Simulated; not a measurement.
# Alloy of PbS and CaS (28 of 32 Pb sites exchanged), 64 atoms

Wanted: the relaxed alloy cell and its gap (PBEsol and HSE06).

Method: density functional theory, PAW datasets, plane waves.

## (1) Starting point

64 atoms (32 S, 4 Pb, 28 Ca); a = 11.330 Å, b = 11.330 Å, c = 11.330 Å, α = 90.00°, β = 90.00°, γ = 90.00°. All atoms were shaken off their sites by about 0.02 Å along each axis.

Plan of the steps: (2) PBEsol cell relaxation at the single k point (¼, ¼, ¼), on 1 × NVIDIA H100 80GB HBM3 with 4 threads of AMD EPYC 7R13; (3) HSE06 single point at the single k point (¼, ¼, ¼), on 1 × NVIDIA H100 80GB HBM3 with 4 threads of AMD EPYC 7R13.

## (2) Relaxing cell and atoms with PBEsol

in.yaml reads:

```yaml
crystal:
  lattice:
    - [11.330465, 0.000000, 0.000000]
    - [0.000000, 11.330465, 0.000000]
    - [0.000000, 0.000000, 11.330465]
  atoms:
    - { symbol: S, position: [0.249876, 0.002987, 0.999025] }
    - { symbol: S, position: [0.247814, 0.999151, 0.496633] }
    - { symbol: S, position: [0.248589, 0.501308, 0.996909] }
    - { symbol: S, position: [0.249550, 0.500334, 0.497367] }
    - { symbol: S, position: [0.746910, 0.003008, 0.001216] }
    - { symbol: S, position: [0.748018, 0.001906, 0.500534] }
    - { symbol: S, position: [0.751562, 0.499145, 0.998733] }
    - { symbol: S, position: [0.748462, 0.500478, 0.498788] }
    - { symbol: S, position: [0.997177, 0.251668, 0.001395] }
    - { symbol: S, position: [0.997258, 0.250029, 0.502351] }
    - { symbol: S, position: [0.999076, 0.753717, 0.003190] }
    - { symbol: S, position: [0.999504, 0.749289, 0.497808] }
    - { symbol: S, position: [0.499838, 0.250602, 0.999243] }
    - { symbol: S, position: [0.501692, 0.250932, 0.497604] }
    - { symbol: S, position: [0.500235, 0.748628, 0.999683] }
    - { symbol: S, position: [0.498441, 0.748265, 0.497984] }
    - { symbol: S, position: [0.998924, 0.002417, 0.248525] }
    - { symbol: S, position: [0.001983, 0.000136, 0.749968] }
    - { symbol: S, position: [0.998482, 0.500480, 0.250649] }
    - { symbol: S, position: [0.999603, 0.499108, 0.753022] }
    - { symbol: S, position: [0.501721, 0.999662, 0.252189] }
    - { symbol: S, position: [0.499886, 0.000211, 0.750233] }
    - { symbol: S, position: [0.499960, 0.504423, 0.250563] }
    - { symbol: S, position: [0.501865, 0.501680, 0.748556] }
    - { symbol: S, position: [0.245152, 0.249299, 0.249099] }
    - { symbol: S, position: [0.249267, 0.253705, 0.747174] }
    - { symbol: S, position: [0.249853, 0.748775, 0.247461] }
    - { symbol: S, position: [0.251793, 0.749730, 0.755626] }
    - { symbol: S, position: [0.746580, 0.252026, 0.251469] }
    - { symbol: S, position: [0.750713, 0.252613, 0.749346] }
    - { symbol: S, position: [0.751371, 0.750288, 0.249502] }
    - { symbol: S, position: [0.750982, 0.751005, 0.750245] }
    - { symbol: Pb, position: [0.000543, 0.002195, 0.999591] }
    - { symbol: Pb, position: [0.497635, 0.498679, 0.000192] }
    - { symbol: Pb, position: [0.247772, 0.250382, 0.497910] }
    - { symbol: Pb, position: [0.751648, 0.747311, 0.502106] }
    - { symbol: Ca, position: [0.998009, 0.998300, 0.501504] }
    - { symbol: Ca, position: [0.000804, 0.501237, 0.999542] }
    - { symbol: Ca, position: [0.000354, 0.501573, 0.499993] }
    - { symbol: Ca, position: [0.497945, 0.998434, 0.000764] }
    - { symbol: Ca, position: [0.499301, 0.001570, 0.500563] }
    - { symbol: Ca, position: [0.501785, 0.498810, 0.499919] }
    - { symbol: Ca, position: [0.247693, 0.250551, 0.998367] }
    - { symbol: Ca, position: [0.247558, 0.750670, 0.998081] }
    - { symbol: Ca, position: [0.250603, 0.751576, 0.499616] }
    - { symbol: Ca, position: [0.751429, 0.250781, 0.998656] }
    - { symbol: Ca, position: [0.749117, 0.247841, 0.499542] }
    - { symbol: Ca, position: [0.748850, 0.751264, 0.000300] }
    - { symbol: Ca, position: [0.250470, 0.999136, 0.251626] }
    - { symbol: Ca, position: [0.250824, 0.003623, 0.747159] }
    - { symbol: Ca, position: [0.249136, 0.500037, 0.250275] }
    - { symbol: Ca, position: [0.252564, 0.498653, 0.749254] }
    - { symbol: Ca, position: [0.750179, 0.998889, 0.248174] }
    - { symbol: Ca, position: [0.749447, 0.001100, 0.749715] }
    - { symbol: Ca, position: [0.750814, 0.497923, 0.252058] }
    - { symbol: Ca, position: [0.748971, 0.494028, 0.750538] }
    - { symbol: Ca, position: [0.003925, 0.251752, 0.248525] }
    - { symbol: Ca, position: [0.001036, 0.249290, 0.751269] }
    - { symbol: Ca, position: [0.998124, 0.750510, 0.247382] }
    - { symbol: Ca, position: [0.999304, 0.749339, 0.751378] }
    - { symbol: Ca, position: [0.498935, 0.249862, 0.250511] }
    - { symbol: Ca, position: [0.503014, 0.252433, 0.750554] }
    - { symbol: Ca, position: [0.500646, 0.749801, 0.252682] }
    - { symbol: Ca, position: [0.500932, 0.750464, 0.750869] }
  symmetry: { detect: false }
kpoints:
  mp_grid: { grid: [1, 1, 1], shift: [0.25, 0.25, 0.25] }
hamiltonian:
  xc: pbesol
scf:
  occupations: { method: fermi_dirac, width: 0.01 }
relax:
  f_tol: 0.03
  max_steps: 80
  escape_saddle: false
  adjacent_minimum: "off"
  cell: { fix: [shape] }
output:
  forces: true
  eigenvalues: true
  populations: true
```

On the command line:

```sh
$ dft run in.yaml --threads 4 --pin off --max-ram 42750MiB --runs-dir r --events-out ev --progress --plain --backend cuda --devices 0, --max-vram 37GiB
```

Log:

```text
Pseudopotentials: kind: paw
Functional definition: PBEsol
  exchange = pbesol_x
  correlation = pbesol_c
Crystal: 64 atoms, lattice volume = 1454.599 Å³
Basis set: ecut = 420 eV, 28425 PW (Γ), exchange–correlation on 160×160×160 points (8 copies of the dense FFT grid, shifted against one another)
Bands: 328, of which v1, the nominal top of the filled ones, is band 264 counted from 1 (263 counted from 0)
Symmetry: 1 space group operations
k-points: 1
Non-local potential: S, projectors of the file, l = 0: 2, l = 1: 2, l = 2: 2
Non-local potential: Pb, projectors of the file, l = 0: 2, l = 1: 2, l = 2: 2, l = 3: 2
Non-local potential: Ca, projectors of the file, l = 0: 3, l = 1: 2, l = 2: 2
PAW form: soft (Blöchl's): semilocal exchange-correlation on the pseudo side does not see the compensation charge
PAW frozen core: S, regenerated for the run's functional, and the local potential with it (the file was generated under x = pbe(κ = 0.804, μ = 0.2195149727645171), c = pbe(β = 0.06672455060314922))
PAW frozen core: Pb, regenerated for the run's functional, and the local potential with it (the file was generated under x = pbe(κ = 0.804, μ = 0.2195149727645171), c = pbe(β = 0.06672455060314922))
PAW frozen core: Ca, regenerated for the run's functional, and the local potential with it (the file was generated under x = pbe(κ = 0.804, μ = 0.2195149727645171), c = pbe(β = 0.06672455060314922))
PAW one-centre angular grid: S, 110 points (default); XC on 64 Gauss nodes
PAW one-centre angular grid: Pb, 590 points (default); XC on 64 Gauss nodes
PAW one-centre angular grid: Ca, 110 points (default); XC on 64 Gauss nodes
Initial density: superposition of atomic densities (neutral atoms: chi_scale 0, normalization atom), corrected by the library's trained network
Initial wavefunctions: pseudopotential atomic-orbital guess
Functional: x = pbesol(κ = 0.804, μ = 0.12345679012345678), c = pbesol(β = 0.046)
SCF iter   1: F=—  HF=-125688.064927 eV  |F-HF|=—  |Δ(HF+E_count)|=         —  Δρ=4.37e-3  dr2=4.78e-1  ethr=1.77e-3  ⟨swp⟩=10.0  Hψ=1706  notcnv=0  defer=46
preconditioner: auto → Resta (q_TF=auto, 2.304 Å⁻¹)  ε∞=2.9  [insulator: Δε(μ)=2.382 eV  Ē_g=15.203 eV  σ=0.010 eV  W_gap=1.00  n_scr=304 (ndim 8)  ℏωp=21.2 eV  f_vac=0.000  D(μ)=0.00/eV (n_scr^D=0)  ε∞_Penn≈2.9]
SCF iter   2: F=—  HF=-125687.937855 eV  |F-HF|=—  |Δ(HF+E_count)|=   1.27e-1  Δρ=1.72e-3  dr2=5.82e-2  ethr=9.06e-5  ⟨swp⟩=2.0  Hψ=480  notcnv=0  defer=58
SCF iter   3: F=—  HF=-125687.925476 eV  |F-HF|=—  |Δ(HF+E_count)|=   1.24e-2  Δρ=4.70e-4  dr2=2.37e-3  ethr=1.10e-5  ⟨swp⟩=2.0  Hψ=408  notcnv=0  defer=58
SCF iter   4: F=—  HF=-125687.925789 eV  |F-HF|=—  |Δ(HF+E_count)|=   3.14e-4  Δρ=1.22e-4  dr2=3.89e-4  ethr=4.48e-7  ⟨swp⟩=3.0  Hψ=533  notcnv=0  defer=58
SCF iter   5: F=—  HF=-125687.926512 eV  |F-HF|=—  |Δ(HF+E_count)|=   7.23e-4  Δρ=2.94e-5  dr2=1.54e-5  ethr=7.36e-8  ⟨swp⟩=2.0  Hψ=398  notcnv=0  defer=58
SCF iter   6: F=—  HF=-125687.927711 eV  |F-HF|=—  |Δ(HF+E_count)|=   1.20e-3  Δρ=9.38e-6  dr2=1.15e-6  ethr=2.92e-9  ⟨swp⟩=2.0  Hψ=531  notcnv=0  defer=58
SCF iter   7: F=—  HF=-125687.927712 eV  |F-HF|=—  |Δ(HF+E_count)|=   9.14e-7  Δρ=2.83e-6  dr2=2.73e-7  ethr=1.89e-11  ⟨swp⟩=22.0  Hψ=2371  notcnv=0
SCF iter   8: F=-125687.927712 eV  HF=-125687.927712 eV  |F-HF|=4.18e-9  |Δ(HF+E_count)|=   3.31e-8  Δρ=7.61e-7  dr2=1.17e-8  ethr=1.89e-11  ⟨swp⟩=5.0  Hψ=979  notcnv=0
SCF 1 converged in 8 iterations: F = -125687.927712 eV  dr2 = 1.17e-8
relax step   1: F+E_penalty+E_count = -125687.92771154 eV  Δ(F+E_penalty+E_count) = +0.000e0 eV  max|allowed force component| = 6.599e-1 eV/Å  Δτ_max = 0.0000 Å  P = +0.570 GPa  Ω = 1454.599 Å³  fix = [alpha, beta, gamma, b/a, c/a]  reactions: b/a +0.033, c/a +0.020 GPa; alpha +0.102, beta +0.124, gamma +0.109 GPa/rad  (8 SCF iters, dr2 threshold 1.00e-7 eV, accepted)
[... 13 lines left out ...]
relax step   2: F+E_penalty+E_count = -125687.93752045 eV  Δ(F+E_penalty+E_count) = -9.809e-3 eV  max|allowed force component| = 6.991e-1 eV/Å  Δτ_max = 0.1960 Å  P = -0.572 GPa  Ω = 1477.451 Å³  energy of the carried Pulay correction = -5.319e-4 eV  fix = [alpha, beta, gamma, b/a, c/a]  reactions: b/a +0.008, c/a +0.011 GPa; alpha +0.105, beta +0.107, gamma +0.138 GPa/rad  (6 SCF iters, dr2 thres [...]
[... 9 lines left out ...]
relax step   3: F+E_penalty+E_count = -125688.52966845 eV  Δ(F+E_penalty+E_count) = -5.921e-1 eV  max|allowed force component| = 2.495e-2 eV/Å  Δτ_max = 0.0958 Å  P = +0.025 GPa  Ω = 1462.409 Å³  energy of the carried Pulay correction = -1.827e-4 eV  fix = [alpha, beta, gamma, b/a, c/a]  reactions: b/a +0.005, c/a -0.010 GPa; alpha +0.115, beta +0.115, gamma +0.119 GPa/rad  (5 SCF iters, dr2 thres [...]
[... 9 lines left out ...]
relax step   4: F+E_penalty+E_count = -125688.52987285 eV  Δ(F+E_penalty+E_count) = -2.044e-4 eV  max|allowed force component| = 2.494e-2 eV/Å  Δτ_max = 0.0000 Å  P = +0.025 GPa  Ω = 1462.409 Å³  fix = [alpha, beta, gamma, b/a, c/a]  reactions: b/a +0.005, c/a -0.010 GPa; alpha +0.115, beta +0.115, gamma +0.119 GPa/rad  stress off target by 2.53e-2 GPa on what of the cell is left free  SCF on the [...]
SCF converged after 5 iterations
Free energy (F): -125688.529873 eV
Harris-Foulkes:  -125688.529873 eV  (|F-HF|=3.49e-10)
Internal energy: -125688.529873 eV  (E = F + TS)
E sigma→0 (E₀):  -125688.529873 eV
Fermi energy:    7.856908 eV
--- Per-component energies (eV) ---
  E_band       = -3856.200456
  E_kinetic    = 12396.128696
  E_local      = -27682.185805  (includes V_loc(G=0)·N_el)
  E_nonlocal   = 4124.671502
  E_hartree    = 9378.332731
  E_xc         = -7800.813103
  E_vxc        = -8155.297543  (∫ρ·V_xc dr)
  E_paw        = -83135.765391  (= ΣΔE_a)
  E_vpaw       = -3296.182781  (= ΣTr[D̂ρ^β])
  E_aug_tail   = 0.000075  (compensation charges beyond the density's cutoff)
  E_ewald      = -32974.455664
  E_core_change = 5.557085  (= ΣΔE_core)
  E_smearing   = -0.000000  (= −TS)
  E_closure    = -0.000000  (closes the sum)
  Σ components = -125688.529873   (vs F -125688.529873, Δ=0.00e0)
--- Forces (eV/Å), atoms counted from 1 ---
  atom   1  S      0.02118576     0.00170522    -0.01291267
  atom   2  S      0.01205113    -0.00351770     0.00853489
  atom   3  S     -0.02493778    -0.00030236     0.00067397
  atom   4  S     -0.00831316     0.00384579    -0.00296179
  atom   5  S     -0.01781410     0.00471454    -0.00361047
  atom   6  S     -0.00955025     0.00584300     0.00059661
  atom   7  S      0.00742329    -0.00404412    -0.01675955
  atom   8  S      0.00763734    -0.02438751     0.01006565
  atom   9  S      0.00140754     0.01167355    -0.01675821
  atom  10  S     -0.00625635     0.00597650     0.00706893
  atom  11  S      0.01087273    -0.01862513     0.00493683
  atom  12  S      0.01587358    -0.00273434    -0.00875248
  atom  13  S     -0.00014816    -0.01036782    -0.00103053
  atom  14  S      0.00511377    -0.00833459     0.00503448
  atom  15  S     -0.00374188     0.01655890    -0.01141941
  atom  16  S     -0.00809004     0.00760146     0.00744773
  atom  17  S      0.00569207    -0.00833064     0.01525165
  atom  18  S      0.01091213     0.01099740    -0.00401415
  atom  19  S      0.01297189     0.00239604     0.00475960
  atom  20  S      0.00127886     0.00130236    -0.00254492
  atom  21  S     -0.01119624     0.00762619     0.01563556
  atom  22  S     -0.00668701     0.00571553    -0.01023216
  atom  23  S     -0.00648489    -0.00160197     0.01931098
  atom  24  S      0.00403819    -0.00099367    -0.00880306
  atom  25  S      0.00919114     0.00451729    -0.01040438
  atom  26  S     -0.01023638    -0.00977834     0.00371972
  atom  27  S     -0.00540511    -0.00031961    -0.00382939
  atom  28  S     -0.00001611     0.00393986     0.00979440
  atom  29  S      0.00223551    -0.00693724    -0.00118793
  atom  30  S     -0.00008687    -0.00459366    -0.00497857
  atom  31  S      0.00448358     0.00351158    -0.00678420
  atom  32  S     -0.00804902    -0.00011559     0.00829883
  atom  33  Pb    -0.01163007    -0.00118227    -0.00652189
  atom  34  Pb     0.00967930     0.00044463    -0.00420212
  atom  35  Pb     0.00719882    -0.00801289    -0.00041494
  atom  36  Pb    -0.00731070     0.01379193    -0.01200388
  atom  37  Ca    -0.00612707    -0.00268925    -0.00208954
  atom  38  Ca     0.00036235     0.00306823     0.00701791
  atom  39  Ca    -0.00579155    -0.00117605    -0.00291291
  atom  40  Ca    -0.00409110    -0.02007670     0.00746165
  atom  41  Ca    -0.00439929    -0.00561159    -0.00576916
  atom  42  Ca     0.00488196    -0.00570766    -0.00665072
  atom  43  Ca    -0.00481930     0.00931833     0.00369872
  atom  44  Ca    -0.00312689    -0.00027918     0.01614428
  atom  45  Ca     0.00624112     0.00534758    -0.00291536
  atom  46  Ca     0.00248993     0.00791863     0.01448068
  atom  47  Ca     0.00667864     0.00181454    -0.00031475
  atom  48  Ca     0.00706839     0.00315987     0.00705272
  atom  49  Ca     0.00073672    -0.00400675    -0.00823036
  atom  50  Ca    -0.00569348    -0.00219672     0.00165233
  atom  51  Ca     0.00989316    -0.00547994    -0.00159245
  atom  52  Ca     0.00767603     0.00030647    -0.00015265
  atom  53  Ca     0.00862027    -0.00465710    -0.00219814
  atom  54  Ca     0.00694251    -0.00551539     0.00197458
  atom  55  Ca    -0.01707474    -0.00413156     0.00382856
  atom  56  Ca    -0.01393860     0.00425282     0.00143347
  atom  57  Ca    -0.01510800     0.00674767    -0.00075174
  atom  58  Ca    -0.00078807     0.00356827     0.00739055
  atom  59  Ca    -0.00820374     0.00148376    -0.00118018
  atom  60  Ca    -0.00649267    -0.01080456    -0.00154647
  atom  61  Ca     0.00453036     0.01825377    -0.00719799
  atom  62  Ca     0.00801475     0.01984955     0.00447055
  atom  63  Ca     0.00760525    -0.00241434    -0.00652335
  atom  64  Ca     0.01061829    -0.00832408     0.00241191
  max |Σ_I F_I| component: 4.73e-6 eV/Å
--- Stress (GPa, compression-positive) ---
        0.030784      -0.118766      -0.114856
       -0.118766       0.030347      -0.114986
       -0.114856      -0.114986       0.014839
  P = ⅓ Tr σ = 0.0253 GPa (0.253 kbar)
--- Band table (eV) ---
  k-point 0: bands = [... 252 lower levels ..., "5.6307", "5.6946", "5.7499", "5.7896", "5.8200", "5.8212", "6.0750", "6.0898", "6.2654", "6.4327", "6.4665", "6.5299", "9.1869", "9.1999", "9.2121", "9.5068", "9.5291", "9.5537", "9.9558", "10.0558", "10.0603", "10.0872", "10.1072", "10.1920", ... 52 higher levels ...]
--- Relaxed structure (3 steps of the walk, 3 accepted, 1 SCFs on fresh bases) ---
  F+E_penalty+E_count = -125688.52987285 eV   max|allowed force component| = 2.494e-2 eV/Å   (the final SCF, on the basis selected at the relaxed cell)
  cell:  # Å, volume = 1462.4091 Å³
    - [11.350708234728803, 4.329355266096886e-144, 6.027515859399885e-144]
    - [4.329355266096886e-144, 11.350708234728803, 1.3898497731333793e-143]
    - [6.027515859399885e-144, 1.3898497731333793e-143, 11.350708234728803]
  atoms:
    - { symbol: S, position: [0.25541206448741305, -7.692600677798304e-5, 0.9998740321011859] }
    - { symbol: S, position: [0.24992960311667314, 0.9946768123187331, 0.4999723815463681] }
[... 62 atoms left out; the next input holds them all, rounded ...]
--- Löwdin populations: 64 sites ---
  site symbol       q [e]
     0      S      7.1175
     1      S      7.1188
     2      S      7.1174
     3      S      7.1177
     4      S      7.1184
     5      S      7.1195
     6      S      7.1189
     7      S      7.1166
     8      S      7.1180
     9      S      7.1177
    10      S      7.1179
    11      S      7.1175
    12      S      7.1185
    13      S      7.1186
    14      S      7.1180
    15      S      7.1189
    16      S      7.1205
    17      S      7.1222
    18      S      7.2660
    19      S      7.2660
    20      S      7.2660
    21      S      7.2661
    22      S      7.1203
    23      S      7.1217
    24      S      7.1209
    25      S      7.1216
    26      S      7.2660
    27      S      7.2660
    28      S      7.2659
    29      S      7.2660
    30      S      7.1217
    31      S      7.1206
    32     Pb     13.6375
    33     Pb     13.6371
    34     Pb     13.6378
    35     Pb     13.6374
    36     Ca      8.4324
    37     Ca      8.4466
    38     Ca      8.4302
    39     Ca      8.4466
    40     Ca      8.4304
    41     Ca      8.4324
    42     Ca      8.4324
    43     Ca      8.4303
    44     Ca      8.4465
    45     Ca      8.4303
    46     Ca      8.4466
    47     Ca      8.4324
    48     Ca      8.4301
    49     Ca      8.4308
    50     Ca      8.4308
    51     Ca      8.4301
    52     Ca      8.4308
    53     Ca      8.4301
    54     Ca      8.4301
    55     Ca      8.4308
    56     Ca      8.4300
    57     Ca      8.4308
    58     Ca      8.4308
    59     Ca      8.4301
    60     Ca      8.4308
    61     Ca      8.4302
    62     Ca      8.4301
    63     Ca      8.4308
  spilling = 0.015792 (of n_electrons = 528.000000)
```

Run time: 9.8 s. Hardware: 1 × NVIDIA H100 80GB HBM3 with 4 threads of AMD EPYC 7R13, shared host; peak host memory 1.6 GiB.

The walk (solves on a freshly chosen basis count as rows, and their energies jump a little):

```csv
accepted step,energy change (eV),largest force component (eV/Å),SCF cycles,pressure (GPa)
1,0.000,0.660,8,0.57
2,-0.010,0.699,6,-0.57
3,-0.602,0.025,5,0.03
4,-0.602,0.025,5,0.03
```

Largest shifts, less the median shift:

| atom | shift (Å) | dx | dy | dz |
| --- | --- | --- | --- | --- |
| S26 | 0.112 | 0.007 | -0.040 | 0.104 |
| S11 | 0.110 | 0.012 | -0.103 | -0.037 |
| S17 | 0.091 | 0.008 | -0.025 | 0.087 |
| S25 | 0.084 | 0.054 | 0.011 | -0.064 |
| S15 | 0.083 | -0.008 | 0.082 | 0.001 |
| S23 | 0.081 | -0.002 | -0.050 | 0.063 |
| S18 | 0.079 | -0.023 | 0.001 | -0.076 |
| S1 | 0.075 | 0.065 | -0.036 | 0.009 |

|  | before | after | change |
| --- | --- | --- | --- |
| a (Å) | 11.330 | 11.351 | +0.18 % |
| b (Å) | 11.330 | 11.351 | +0.18 % |
| c (Å) | 11.330 | 11.351 | +0.18 % |
| volume (Å³/atom) | 22.728 | 22.850 | +0.54 % |

Bonds in the relaxed cell, counted within a distance cut:

| pair | count | mean (Å) | spread (Å) | least | most |
| --- | --- | --- | --- | --- | --- |
| Ca–S | 168 | 2.828 | 0.025 | 2.764 | 2.856 |
| Pb–S | 24 | 2.905 | 0.005 | 2.897 | 2.914 |

Top filled level 6.530 eV, lowest empty level 9.187 eV: 2.66 eV apart at the single k point (¼, ¼, ¼).

[end of part 1 of 2]
